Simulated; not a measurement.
# Cu2H3: what a guessed cell relaxes into, part 2 of 4

Aim: relax a trial structure of Cu2H3 and see where it ends.

DFT PBE, scalar-relativistic, plane waves, PAW. The steps go on from the part before.

### 3 A loose first relaxation

input.yaml

```yaml
crystal:
  lattice:
    - [3.51131571, 0.0, 0.0]
    - [-1.75565786, 3.04088861, 0.0]
    - [0.0, 0.0, 3.95344034]
  atoms:
    - { symbol: Cu, position: [0.33333333, 0.66666667, 0.0] }
    - { symbol: Cu, position: [0.66666667, 0.33333333, 0.0] }
    - { symbol: H, position: [0.0, 0.0, 0.73870839] }
    - { symbol: H, position: [0.0, 0.0, 0.26129161] }
    - { symbol: H, position: [0.0, 0.0, 0.0] }
basis:
  ecutwfc: 420
kpoints:
  mp_grid: { grid: [6, 6, 4] }
hamiltonian:
  xc: pbe
scf:
  occupations: { method: gaussian, width: 0.1 }
  lower_state_search: "off"
output:
  forces: true
  stress: true
  eigenvalues: true
relax:
  adjacent_minimum: "off"
  f_tol: 0.04
  max_steps: 70
  cell: { stress_tol: 0.4 }
```

Command:

```
> dft run input.yaml --threads 1 --pin off --max-ram 2560MiB --backend cpu --events-out ev --progress --plain --runs-dir out
```

Output:

```text
Warning: RAYON_NUM_THREADS=1 ignored (pool sized by the plan → 1); use --threads N
Engine: dft, aarch64-unknown-linux-gnu
[... 4 set-up lines as earlier in the session ...]
  parameter kappa = 0.804
  parameter beta = 0.06672455060314922
  exchange = pbe_x(kappa = kappa, mu = beta*pi^2/3)
  correlation = pbe_c(beta = beta)
Crystal: 5 atoms, lattice volume = 42.213 Å³
Basis set: ecut = 420 eV, 823 PW (Γ), exchange–correlation on 48×48×54 points (8 copies of the dense FFT grid, shifted against one another)
Bands: 26, of which v1, the nominal top of the filled ones, is band 21 counted from 1 (20 counted from 0)
[... 2 set-up lines as earlier in the session ...]
k-points: 21 of 144
Non-local potential: Cu, projectors of the file, l = 0: 3, l = 1: 2, l = 2: 3, l = 3: 1
Non-local potential: H, projectors of the file, l = 0: 2, l = 1: 1
PAW form: soft (Blöchl's): semilocal exchange-correlation on the pseudo side does not see the compensation charge
PAW one-centre angular grid: Cu, 590 points (default); XC on 64 Gauss nodes
PAW one-centre angular grid: H, 110 points (default); XC on 64 Gauss nodes
Initial density: superposition of atomic densities (neutral atoms: chi_scale 0, normalization atom), corrected by the library's trained network
Initial wavefunctions: pseudopotential atomic-orbital guess
Functional: x = pbe(κ = 0.804, μ = 0.2195149727645171), c = pbe(β = 0.06672455060314922)
SCF iter   1: F=—  HF=-13291.163257 eV  |F-HF|=—  |Δ(HF+E_count)|=         —  Δρ=2.25e-2  dr2=2.33e-1  ethr=1.77e-3  ⟨swp⟩=5.3  Hψ=2045  notcnv=0
preconditioner: auto → LDOS  [insulator: Δε(μ)=0.150 eV  Ē_g=9.331 eV  σ=0.100 eV  W_gap=0.65  n_scr=20 (ndim 8)  ℏωp=28.6 eV  f_vac=0.152  D(μ)=1.36/eV (n_scr^D=8)  ε∞_Penn≈10.4  β→1.0]
SCF iter   2: F=—  HF=-13291.120440 eV  |F-HF|=—  |Δ(HF+E_count)|=   4.28e-2  Δρ=1.02e-2  dr2=2.37e-2  ethr=5.67e-4  ⟨swp⟩=2.6  Hψ=997  notcnv=0  defer=20
SCF iter   3: F=—  HF=-13291.132781 eV  |F-HF|=—  |Δ(HF+E_count)|=   1.23e-2  Δρ=1.76e-2  dr2=7.24e-2  ethr=5.77e-5  ⟨swp⟩=2.0  Hψ=1052  notcnv=0  defer=20  recentre
SCF iter   4: F=—  HF=-13291.113764 eV  |F-HF|=—  |Δ(HF+E_count)|=   1.90e-2  Δρ=1.48e-3  dr2=4.60e-4  ethr=5.77e-5  ⟨swp⟩=2.0  Hψ=1038  notcnv=0  defer=20
SCF iter   5: F=—  HF=-13291.113893 eV  |F-HF|=—  |Δ(HF+E_count)|=   1.29e-4  Δρ=1.07e-4  dr2=3.76e-6  ethr=1.12e-6  ⟨swp⟩=2.1  Hψ=865  notcnv=0  defer=20
SCF iter   6: F=—  HF=-13291.113877 eV  |F-HF|=—  |Δ(HF+E_count)|=   1.66e-5  Δρ=3.72e-5  dr2=3.11e-7  ethr=9.18e-9  ⟨swp⟩=2.0  Hψ=788  notcnv=0  defer=20
SCF iter   7: F=-13291.113877 eV  HF=-13291.113877 eV  |F-HF|=3.17e-8  |Δ(HF+E_count)|=   7.09e-8  Δρ=1.09e-5  dr2=3.31e-8  ethr=2.44e-10  ⟨swp⟩=7.9  Hψ=2359  notcnv=0
SCF 1 converged in 7 iterations: F = -13291.113877 eV  dr2 = 3.31e-8
relax step   1: F+E_penalty+E_count = -13291.11387678 eV  Δ(F+E_penalty+E_count) = +0.000e0 eV  max|allowed force component| = 1.376e0 eV/Å  Δτ_max = 0.0000 Å  P = +34.517 GPa  Ω = 42.213 Å³  (7 SCF iters, dr2 threshold 1.00e-7 eV, accepted)
Crystal: 5 atoms, lattice volume = 46.687 Å³
Basis set: ecut = 420 eV, 901 PW (Γ), exchange–correlation on 48×48×54 points (8 copies of the dense FFT grid, shifted against one another)
Initial density: handed on by an earlier stage of this run
Initial wavefunctions: those handed on with the density
iter 1 solved again at ethr=6.93e-4 eV; its pass at ethr=3.10e-3 eV (dr2=2.84e-1 eV) is discarded
SCF iter   1: F=—  HF=-13292.235884 eV  |F-HF|=—  |Δ(HF+E_count)|=         —  Δρ=2.55e-2  dr2=2.85e-1  ethr=6.93e-4  ⟨swp⟩=1.0  Hψ=3143  notcnv=0
preconditioner: auto → Resta (q_TF=auto, 2.670 Å⁻¹)  ε∞=10.3  [insulator: Δε(μ)=0.273 eV  Ē_g=8.902 eV  σ=0.100 eV  W_gap=0.90  n_scr=20 (ndim 8)  ℏωp=27.2 eV  f_vac=0.147  D(μ)=0.42/eV (n_scr^D=0)  ε∞_Penn≈10.3]
SCF iter   2: F=—  HF=-13292.193198 eV  |F-HF|=—  |Δ(HF+E_count)|=   4.27e-2  Δρ=1.71e-2  dr2=6.50e-2  ethr=6.93e-4  ⟨swp⟩=2.3  Hψ=903  notcnv=0
SCF iter   3: F=—  HF=-13292.171773 eV  |F-HF|=—  |Δ(HF+E_count)|=   2.14e-2  Δρ=6.76e-3  dr2=2.88e-2  ethr=1.58e-4  ⟨swp⟩=2.1  Hψ=1047  notcnv=0  defer=19
SCF iter   4: F=—  HF=-13292.165148 eV  |F-HF|=—  |Δ(HF+E_count)|=   6.63e-3  Δρ=2.52e-3  dr2=2.45e-3  ethr=7.04e-5  ⟨swp⟩=2.1  Hψ=716  notcnv=0  defer=19
SCF iter   5: F=—  HF=-13292.165243 eV  |F-HF|=—  |Δ(HF+E_count)|=   9.51e-5  Δρ=6.74e-4  dr2=3.40e-4  ethr=5.97e-6  ⟨swp⟩=2.0  Hψ=830  notcnv=0  defer=19
SCF iter   6: F=—  HF=-13292.165144 eV  |F-HF|=—  |Δ(HF+E_count)|=   9.90e-5  Δρ=1.53e-4  dr2=2.10e-5  ethr=8.28e-7  ⟨swp⟩=2.2  Hψ=768  notcnv=0  defer=19
SCF iter   7: F=—  HF=-13292.165148 eV  |F-HF|=—  |Δ(HF+E_count)|=   4.15e-6  Δρ=5.94e-5  dr2=2.72e-6  ethr=5.12e-8  ⟨swp⟩=2.0  Hψ=729  notcnv=0  defer=19
SCF iter   8: F=-13292.165149 eV  HF=-13292.165149 eV  |F-HF|=6.45e-8  |Δ(HF+E_count)|=   8.93e-7  Δρ=2.31e-5  dr2=2.55e-7  ethr=1.22e-9  ⟨swp⟩=7.7  Hψ=2454  notcnv=0
SCF 2 converged in 8 iterations: F = -13292.165149 eV  dr2 = 2.55e-7
relax step   2: F+E_penalty+E_count = -13292.16514893 eV  Δ(F+E_penalty+E_count) = -1.051e0 eV  max|allowed force component| = 6.261e-1 eV/Å  Δτ_max = 0.0824 Å  P = +14.228 GPa  Ω = 46.687 Å³  energy of the carried Pulay correction = -5.464e-3 eV  (8 SCF iters, dr2 threshold 5.00e-7 eV, accepted)
Crystal: 5 atoms, lattice volume = 48.019 Å³
Basis set: ecut = 420 eV, 913 PW (Γ), exchange–correlation on 48×48×54 points (8 copies of the dense FFT grid, shifted against one another)
iter 1 solved again at ethr=1.71e-4 eV; its pass at ethr=3.10e-3 eV (dr2=7.01e-2 eV) is discarded
SCF iter   1: F=—  HF=-13292.763828 eV  |F-HF|=—  |Δ(HF+E_count)|=         —  Δρ=1.30e-2  dr2=6.97e-2  ethr=1.71e-4  ⟨swp⟩=1.0  Hψ=3190  notcnv=0
preconditioner: auto → LDOS  [metal: Δε(μ)=0.079 eV  Ē_g=8.341 eV  σ=0.100 eV  W_gap=0.39  n_scr=20 (ndim 8)  ℏωp=26.8 eV  f_vac=0.104  D(μ)=1.55/eV (n_scr^D=8)  β→1.0]
SCF iter   2: F=—  HF=-13292.757388 eV  |F-HF|=—  |Δ(HF+E_count)|=   6.44e-3  Δρ=1.38e-2  dr2=4.56e-2  ethr=1.70e-4  ⟨swp⟩=2.0  Hψ=909  notcnv=0
SCF iter   3: F=—  HF=-13292.754145 eV  |F-HF|=—  |Δ(HF+E_count)|=   3.24e-3  Δρ=9.36e-3  dr2=2.64e-2  ethr=1.11e-4  ⟨swp⟩=2.2  Hψ=1138  notcnv=0  defer=15
SCF iter   4: F=—  HF=-13292.749000 eV  |F-HF|=—  |Δ(HF+E_count)|=   5.15e-3  Δρ=3.51e-3  dr2=4.02e-3  ethr=6.44e-5  ⟨swp⟩=2.1  Hψ=737  notcnv=0  defer=15
SCF iter   5: F=—  HF=-13292.748209 eV  |F-HF|=—  |Δ(HF+E_count)|=   7.91e-4  Δρ=1.05e-3  dr2=3.73e-4  ethr=9.80e-6  ⟨swp⟩=2.6  Hψ=805  notcnv=0  defer=15
SCF iter   6: F=—  HF=-13292.748148 eV  |F-HF|=—  |Δ(HF+E_count)|=   6.08e-5  Δρ=1.21e-4  dr2=4.83e-6  ethr=9.10e-7  ⟨swp⟩=2.0  Hψ=756  notcnv=0  defer=15
SCF iter   7: F=-13292.748147 eV  HF=-13292.748147 eV  |F-HF|=9.77e-8  |Δ(HF+E_count)|=   9.29e-7  Δρ=2.13e-5  dr2=1.34e-7  ethr=1.22e-9  ⟨swp⟩=6.6  Hψ=2958  notcnv=0
SCF 3 converged in 7 iterations: F = -13292.748147 eV  dr2 = 1.34e-7
relax step   3: F+E_penalty+E_count = -13292.74814712 eV  Δ(F+E_penalty+E_count) = -5.830e-1 eV  max|allowed force component| = 9.274e-1 eV/Å  Δτ_max = 0.0992 Å  P = +5.145 GPa  Ω = 48.019 Å³  energy of the carried Pulay correction = -6.987e-3 eV  (7 SCF iters, dr2 threshold 5.00e-7 eV, accepted)
[... from here on, the SCF cycles and remarks between the steps are left out ...]
relax step   4: F+E_penalty+E_count = -13293.30795462 eV  Δ(F+E_penalty+E_count) = -5.598e-1 eV  max|allowed force component| = 1.638e0 eV/Å  Δτ_max = 0.1242 Å  P = +1.194 GPa  Ω = 47.759 Å³  energy of the carried Pulay correction = -6.693e-3 eV  (6 SCF iters, dr2 threshold 5.00e-7 eV, accepted)
relax step   5: F+E_penalty+E_count = -13293.80061505 eV  Δ(F+E_penalty+E_count) = -4.927e-1 eV  max|allowed force component| = 7.977e-1 eV/Å  Δτ_max = 0.1906 Å  P = +2.870 GPa  Ω = 46.758 Å³  energy of the carried Pulay correction = -5.546e-3 eV  (7 SCF iters, dr2 threshold 5.00e-7 eV, accepted)
relax step   6: F+E_penalty+E_count = -13293.87267583 eV  Δ(F+E_penalty+E_count) = -7.206e-2 eV  max|allowed force component| = 7.045e-1 eV/Å  Δτ_max = 0.0045 Å  P = -0.611 GPa  Ω = 49.782 Å³  energy of the carried Pulay correction = -8.934e-3 eV  (6 SCF iters, dr2 threshold 5.00e-7 eV, accepted)
relax step   7: F+E_penalty+E_count = -13294.01345389 eV  Δ(F+E_penalty+E_count) = -1.408e-1 eV  max|allowed force component| = 2.856e-1 eV/Å  Δτ_max = 0.0583 Å  P = -0.702 GPa  Ω = 52.665 Å³  energy of the carried Pulay correction = -1.197e-2 eV  (7 SCF iters, dr2 threshold 5.00e-7 eV, accepted)
relax step   8: F+E_penalty+E_count = -13294.18545320 eV  Δ(F+E_penalty+E_count) = -1.720e-1 eV  max|allowed force component| = 6.228e-1 eV/Å  Δτ_max = 0.0265 Å  P = -1.042 GPa  Ω = 54.974 Å³  energy of the carried Pulay correction = -1.427e-2 eV  (6 SCF iters, dr2 threshold 5.00e-7 eV, accepted)
relax step   9: F+E_penalty+E_count = -13294.33879351 eV  Δ(F+E_penalty+E_count) = -1.533e-1 eV  max|allowed force component| = 1.570e0 eV/Å  Δτ_max = 0.0195 Å  P = -1.158 GPa  Ω = 55.831 Å³  energy of the carried Pulay correction = -1.509e-2 eV  (7 SCF iters, dr2 threshold 5.00e-7 eV, accepted)
relax step  10: F+E_penalty+E_count = -13294.50077269 eV  Δ(F+E_penalty+E_count) = -1.620e-1 eV  max|allowed force component| = 9.311e-1 eV/Å  Δτ_max = 0.0299 Å  P = -0.345 GPa  Ω = 57.245 Å³  energy of the carried Pulay correction = -1.643e-2 eV  (6 SCF iters, dr2 threshold 5.00e-7 eV, accepted)
relax step  11: F+E_penalty+E_count = -13294.57270352 eV  Δ(F+E_penalty+E_count) = -7.193e-2 eV  max|allowed force component| = 2.769e-1 eV/Å  Δτ_max = 0.0254 Å  P = -0.426 GPa  Ω = 58.845 Å³  energy of the carried Pulay correction = -1.789e-2 eV  (6 SCF iters, dr2 threshold 5.00e-7 eV, accepted)
relax step  12: F+E_penalty+E_count = -13294.57680174 eV  Δ(F+E_penalty+E_count) = -4.098e-3 eV  max|allowed force component| = 9.510e-3 eV/Å  Δτ_max = 0.0073 Å  P = -0.076 GPa  Ω = 58.981 Å³  energy of the carried Pulay correction = -1.801e-2 eV  (3 SCF iters, dr2 threshold 5.00e-7 eV, accepted)
relax step  13: F+E_penalty+E_count = -13294.69204389 eV  Δ(F+E_penalty+E_count) = -1.152e-1 eV  max|allowed force component| = 2.777e-2 eV/Å  Δτ_max = 0.0000 Å  P = +3.248 GPa  Ω = 58.981 Å³  stress off target by 5.13e0 GPa  SCF on the basis re-selected at this cell (its energy is not comparable with the rows above)  (7 SCF iters)
relax step  14: F+E_penalty+E_count = -13294.75615193 eV  Δ(F+E_penalty+E_count) = -6.411e-2 eV  max|allowed force component| = 7.493e-2 eV/Å  Δτ_max = 0.0099 Å  P = +1.758 GPa  Ω = 61.969 Å³  energy of the carried Pulay correction = -2.924e-3 eV  (6 SCF iters, dr2 threshold 5.00e-7 eV, accepted)
relax step  15: F+E_penalty+E_count = -13294.80312139 eV  Δ(F+E_penalty+E_count) = -4.697e-2 eV  max|allowed force component| = 7.250e-2 eV/Å  Δτ_max = 0.0139 Å  P = +1.007 GPa  Ω = 64.895 Å³  energy of the carried Pulay correction = -6.654e-3 eV  (6 SCF iters, dr2 threshold 5.00e-7 eV, accepted)
relax step  16: F+E_penalty+E_count = -13294.82968350 eV  Δ(F+E_penalty+E_count) = -2.656e-2 eV  max|allowed force component| = 9.771e-4 eV/Å  Δτ_max = 0.0108 Å  P = +0.518 GPa  Ω = 67.429 Å³  energy of the carried Pulay correction = -1.070e-2 eV  (6 SCF iters, dr2 threshold 5.00e-7 eV, accepted)
relax step  17: F+E_penalty+E_count = -13294.83091511 eV  Δ(F+E_penalty+E_count) = -1.232e-3 eV  max|allowed force component| = 6.277e-2 eV/Å  Δτ_max = 0.0098 Å  P = -0.148 GPa  Ω = 69.654 Å³  energy of the carried Pulay correction = -1.466e-2 eV  (6 SCF iters, dr2 threshold 5.00e-7 eV, accepted)
relax step  18: F+E_penalty+E_count = -13294.83278493 eV  Δ(F+E_penalty+E_count) = -1.870e-3 eV  max|allowed force component| = 2.332e-4 eV/Å  Δτ_max = 0.0030 Å  P = +0.005 GPa  Ω = 69.104 Å³  energy of the carried Pulay correction = -1.370e-2 eV  (5 SCF iters, dr2 threshold 2.46e-7 eV, accepted)
relax step  19: F+E_penalty+E_count = -13294.86438800 eV  Δ(F+E_penalty+E_count) = -3.160e-2 eV  max|allowed force component| = 1.798e-2 eV/Å  Δτ_max = 0.0000 Å  P = +0.534 GPa  Ω = 69.104 Å³  stress off target by 1.52e0 GPa  SCF on the basis re-selected at this cell (its energy is not comparable with the rows above)  (7 SCF iters)
relax step  20: F+E_penalty+E_count = -13294.87669075 eV  Δ(F+E_penalty+E_count) = -1.230e-2 eV  max|allowed force component| = 9.764e-4 eV/Å  Δτ_max = 0.0066 Å  P = +0.456 GPa  Ω = 70.734 Å³  energy of the carried Pulay correction = -1.339e-3 eV  (6 SCF iters, dr2 threshold 5.00e-7 eV, accepted)
relax step  21: F+E_penalty+E_count = -13294.88832996 eV  Δ(F+E_penalty+E_count) = -1.164e-2 eV  max|allowed force component| = 6.599e-2 eV/Å  Δτ_max = 0.0104 Å  P = +0.310 GPa  Ω = 73.325 Å³  energy of the carried Pulay correction = -3.858e-3 eV  (6 SCF iters, dr2 threshold 5.00e-7 eV, accepted)
relax step  22: F+E_penalty+E_count = -13294.89203634 eV  Δ(F+E_penalty+E_count) = -3.706e-3 eV  max|allowed force component| = 3.090e-2 eV/Å  Δτ_max = 0.0080 Å  P = +0.034 GPa  Ω = 75.945 Å³  energy of the carried Pulay correction = -6.946e-3 eV  (6 SCF iters, dr2 threshold 5.00e-7 eV, accepted)
relax step  23: F+E_penalty+E_count = -13294.89116922 eV  Δ(F+E_penalty+E_count) = +8.671e-4 eV  max|allowed force component| = 6.249e-2 eV/Å  Δτ_max = 0.0037 Å  P = +0.006 GPa  Ω = 76.770 Å³  energy of the carried Pulay correction = -8.042e-3 eV  (7 SCF iters, accepted)
relax step  24: F+E_penalty+E_count = -13294.89159386 eV  Δ(F+E_penalty+E_count) = -4.246e-4 eV  max|allowed force component| = 3.645e-4 eV/Å  Δτ_max = 0.0014 Å  P = +0.003 GPa  Ω = 76.523 Å³  energy of the carried Pulay correction = -7.707e-3 eV  (5 SCF iters, dr2 threshold 2.44e-7 eV, accepted)
Basis set: ecut = 420 eV, 1519 PW (Γ), exchange–correlation on 54×54×80 points (8 copies of the dense FFT grid, shifted against one another)
iter 1 solved again at ethr=5.51e-7 eV; its pass at ethr=3.10e-3 eV (dr2=2.26e-4 eV) is discarded
SCF iter   1: F=—  HF=-13294.869469 eV  |F-HF|=—  |Δ(HF+E_count)|=         —  Δρ=1.72e-3  dr2=1.71e-4  ethr=5.51e-7  ⟨swp⟩=3.1  Hψ=3501  notcnv=0
preconditioner: auto → LDOS  [insulator: Δε(μ)=0.775 eV  Ē_g=7.692 eV  σ=0.100 eV  W_gap=0.84  n_scr=22 (ndim 8)  ℏωp=21.2 eV  f_vac=0.337  D(μ)=1.37/eV (n_scr^D=2)  ε∞_Penn≈8.6  β→1.0]
SCF iter   2: F=—  HF=-13294.902829 eV  |F-HF|=—  |Δ(HF+E_count)|=   3.34e-2  Δρ=7.87e-4  dr2=2.84e-4  ethr=4.16e-7  ⟨swp⟩=2.8  Hψ=1067  notcnv=0
SCF iter   3: F=—  HF=-13294.902115 eV  |F-HF|=—  |Δ(HF+E_count)|=   7.13e-4  Δρ=4.84e-4  dr2=1.13e-4  ethr=4.16e-7  ⟨swp⟩=2.0  Hψ=946  notcnv=0
SCF iter   4: F=—  HF=-13294.902554 eV  |F-HF|=—  |Δ(HF+E_count)|=   4.39e-4  Δρ=1.13e-4  dr2=7.84e-6  ethr=2.77e-7  ⟨swp⟩=2.0  Hψ=774  notcnv=0
SCF iter   5: F=—  HF=-13294.902823 eV  |F-HF|=—  |Δ(HF+E_count)|=   2.69e-4  Δρ=2.99e-5  dr2=3.61e-7  ethr=1.91e-8  ⟨swp⟩=2.0  Hψ=801  notcnv=0
SCF iter   6: F=—  HF=-13294.902833 eV  |F-HF|=—  |Δ(HF+E_count)|=   1.02e-5  Δρ=9.25e-6  dr2=8.12e-8  ethr=8.82e-10  ⟨swp⟩=2.0  Hψ=773  notcnv=0
SCF iter   7: F=-13294.902833 eV  HF=-13294.902833 eV  |F-HF|=8.80e-10  |Δ(HF+E_count)|=   3.28e-8  Δρ=1.87e-6  dr2=2.57e-9  ethr=7.80e-12  ⟨swp⟩=3.0  Hψ=2030  notcnv=0
the search or the solves at the SCF's close seem to have found levels that the self-consistency loop had missed (the run counts 1). By its estimate they hold under 1e-12 electrons; where the run keeps them, the occupations were computed again with them
SCF 25 converged in 7 iterations: F = -13294.902833 eV  dr2 = 2.57e-9
relax step  25: F+E_penalty+E_count = -13294.90283326 eV  Δ(F+E_penalty+E_count) = -1.124e-2 eV  max|allowed force component| = 8.186e-3 eV/Å  Δτ_max = 0.0000 Å  P = +0.088 GPa  Ω = 76.523 Å³  stress off target by 3.88e-1 GPa  SCF on the basis re-selected at this cell (its energy is not comparable with the rows above)  (7 SCF iters)
basis re-selected at this cell: Δ(F+E_penalty+E_count) = -1.124e-2 eV, ΔP = +0.086 GPa vs the last step (what re-selecting the basis moved, of the pressure what is left beyond the Pulay correction that the steps carried, after the strain that the cell walked since its last selection, with what the two solves' SCF thresholds leave and, on support functions, any second-order correction that the steps lacked; it is no measure of the basis error at this ecutwfc). The dense FFT grid was sized anew with the basis: this SCF ran on 27×27×40 points, the steps before it on 27×27×36, so part of this shift can come from that change (see relax.cell in the input reference). This SCF's stress stands 3.88e-1 GPa from its target on what of the cell is left free (relax.cell.stress_tol is 4.00e-1 GPa) and its largest allowed force component is 8.19e-3 eV/Å (relax.f_tol is 4.00e-2 eV/Å): within both
SCF converged after 7 iterations
Free energy (F): -13294.902833 eV
Harris-Foulkes:  -13294.902833 eV  (|F-HF|=8.80e-10)
Internal energy: -13294.895922 eV  (E = F + TS)
E sigma→0 (E₀):  -13294.899377 eV
Entropy (-TS):   -0.006912 eV (-1.382 meV/atom)
Fermi energy:    2.743341 eV
--- Per-component energies (eV) ---
  E_band       = -1235.125250
  E_kinetic    = 637.808955
  E_local      = -14759.087420  (includes V_loc(G=0)·N_el)
  E_nonlocal   = 793.885895
  E_hartree    = 6636.762391
  E_xc         = -201.207101
  E_vxc        = -259.206957  (∫ρ·V_xc dr)
  E_paw        = -3336.145222  (= ΣΔE_a)
  E_vpaw       = -922.055668  (= ΣTr[D̂ρ^β])
  E_aug_tail   = -0.002728  (compensation charges beyond the density's cutoff)
  E_ewald      = -3066.910692
  E_smearing   = -0.006912  (= −TS)
  E_closure    = -0.000000  (closes the sum)
  Σ components = -13294.902833   (vs F -13294.902833, Δ=0.00e0)
--- Forces (eV/Å), atoms counted from 1 ---
  atom   1  Cu     0.00000000     0.00000000     0.00000000
  atom   2  Cu     0.00000000    -0.00000000     0.00000000
  atom   3  H      0.00000000    -0.00000000     0.00818624
  atom   4  H      0.00000000     0.00000000    -0.00818624
  atom   5  H      0.00000000    -0.00000000     0.00000000
  max |Σ_I F_I| component: 9.25e-18 eV/Å
--- Stress (GPa, compression-positive) ---
       -0.061226       0.000000       0.000000
        0.000000      -0.061226       0.000000
        0.000000       0.000000       0.387775
  P = ⅓ Tr σ = 0.0884 GPa (0.884 kbar)
--- Band table (eV; the first three rows and the last of 21) ---
  k-point 0: bands = ["-109.2425", "-109.2017", "-66.8001", "-66.8001", "-66.6417", "-66.6417", "-66.4124", "-66.3783", "-4.5471", "-2.7743", "0.0593", "0.0593", "0.1797", "0.1797", "0.2463", "0.2463", "0.5836", "1.2897", "1.2897", "1.3730", "3.5184", "5.9490", "10.1361", "10.1361", "10.6992", "12.1230"]
  k-point 1: bands = ["-109.2425", "-109.2017", "-66.8001", "-66.8001", "-66.6417", "-66.6417", "-66.4124", "-66.3783", "-4.4199", "-2.9978", "0.0594", "0.0594", "0.1800", "0.1800", "0.2457", "0.2457", "0.4903", "1.2893", "1.2893", "1.3742", "4.0217", "5.9969", "10.0252", "10.1656", "10.1656", "12.2463"]
  k-point 2: bands = ["-109.2425", "-109.2017", "-66.8001", "-66.8001", "-66.6417", "-66.6417", "-66.4124", "-66.3783", "-4.2442", "-3.2660", "0.0595", "0.0595", "0.1803", "0.1803", "0.2451", "0.2451", "0.4201", "1.2889", "1.2889", "1.3754", "4.5624", "6.0472", "9.4628", "10.1961", "10.1961", "12.1595"]
  k-point 20: bands = ["-109.2221", "-109.2221", "-66.8171", "-66.7212", "-66.7212", "-66.6248", "-66.3953", "-66.3953", "-2.8514", "-2.1870", "-0.4361", "-0.4361", "-0.0767", "0.3161", "0.5812", "0.5812", "1.0441", "1.0441", "1.5341", "1.9009", "2.3976", "2.3976", "7.1819", "7.1819", "9.9832", "11.4936"]
--- Relaxed structure (22 steps of the walk, 22 accepted, 3 SCFs on fresh bases) ---
  F+E_penalty+E_count = -13294.90283326 eV   max|allowed force component| = 8.186e-3 eV/Å   (the final SCF, on the basis selected at the relaxed cell)
  cell:  # Å, volume = 76.5231 Å³
    - [3.8915943779662348, 3.199389111063951e-9, 0.0]
    - [-1.9457971917538697, 3.3702195909437647, 0.0]
    - [0.0, 0.0, 5.834541364625441]
  atoms:
    - { symbol: Cu, position: [0.33333333333333337, 0.6666666666666667, 1.755153311332688e-19] }
    - { symbol: Cu, position: [0.6666666666666666, 0.3333333333333333, 1.755153311332688e-19] }
    - { symbol: H, position: [-3.2868372638310294e-34, 2.099932719677059e-34, 0.5645938619864804] }
    - { symbol: H, position: [1.7549091143292888e-34, -7.204293219550073e-35, 0.43540613801351963] }
    - { symbol: H, position: [-1.145426470183709e-33, -6.898836438084774e-34, 1.755153311332688e-19] }
```

Wall time 93 s (1 thread of Arm Neoverse N1, shared host); peak memory 0.34 GiB.

The steps of the relaxation:

| step | E - E(step 1) (eV/cell) | largest force component (eV/Å) | pressure (GPa) | volume (Å³) |
| --- | --- | --- | --- | --- |
| 1 | 0.0000 | 1.3764 | 34.52 | 42.21 |
| 2 | -1.0513 | 0.6261 | 14.23 | 46.69 |
| 3 | -1.6343 | 0.9274 | 5.15 | 48.02 |
| 4 | -2.1941 | 1.6384 | 1.19 | 47.76 |
| 5 | -2.6867 | 0.7977 | 2.87 | 46.76 |
| 6 | -2.7588 | 0.7045 | -0.61 | 49.78 |
| 7 | -2.8996 | 0.2856 | -0.70 | 52.66 |
| 8 | -3.0716 | 0.6228 | -1.04 | 54.97 |
| 9 | -3.2249 | 1.5702 | -1.16 | 55.83 |
| 10 | -3.3869 | 0.9311 | -0.34 | 57.24 |
| 11 | -3.4588 | 0.2769 | -0.43 | 58.84 |
| 12 | -3.4629 | 0.0095 | -0.08 | 58.98 |
| 13 | -3.5782 | 0.0278 | 3.25 | 58.98 |
| 14 | -3.6423 | 0.0749 | 1.76 | 61.97 |
| 15 | -3.6892 | 0.0725 | 1.01 | 64.89 |
| 16 | -3.7158 | 0.0010 | 0.52 | 67.43 |
| 17 | -3.7170 | 0.0628 | -0.15 | 69.65 |
| 18 | -3.7189 | 0.0002 | 0.00 | 69.10 |
| 19 | -3.7505 | 0.0180 | 0.53 | 69.10 |
| 20 | -3.7628 | 0.0010 | 0.46 | 70.73 |
| 21 | -3.7745 | 0.0660 | 0.31 | 73.32 |
| 22 | -3.7782 | 0.0309 | 0.03 | 75.95 |
| 23 | -3.7773 | 0.0625 | 0.01 | 76.77 |
| 24 | -3.7777 | 0.0004 | 0.00 | 76.52 |
| 25 | -3.7890 | 0.0082 | 0.09 | 76.52 |

Step 1 is the start. Steps 13, 19, 25 each repeat the geometry before them on a plane-wave basis chosen anew, so the energy can jump there without any move.

|  | before | after | change |
| --- | --- | --- | --- |
| a (Å) | 3.511 | 3.892 | +10.8 % |
| b (Å) | 3.511 | 3.892 | +10.8 % |
| c (Å) | 3.953 | 5.835 | +47.6 % |
| volume (Å³/atom) | 8.44 | 15.30 | +81.3 % |
| shortest distance (Å) | 1.033 | 0.754 | -27.0 % |
| space group (0.01 Å) | P6/mmm | P6/mmm | same |

The end holds layers, chains or molecules that no bond joins, and this functional has no dispersion term, so the space between them comes out too large.

Forces and stress were held to the start's 24 operations: a distortion of lower symmetry was not tested.

(Continued in part 3 of 4.)
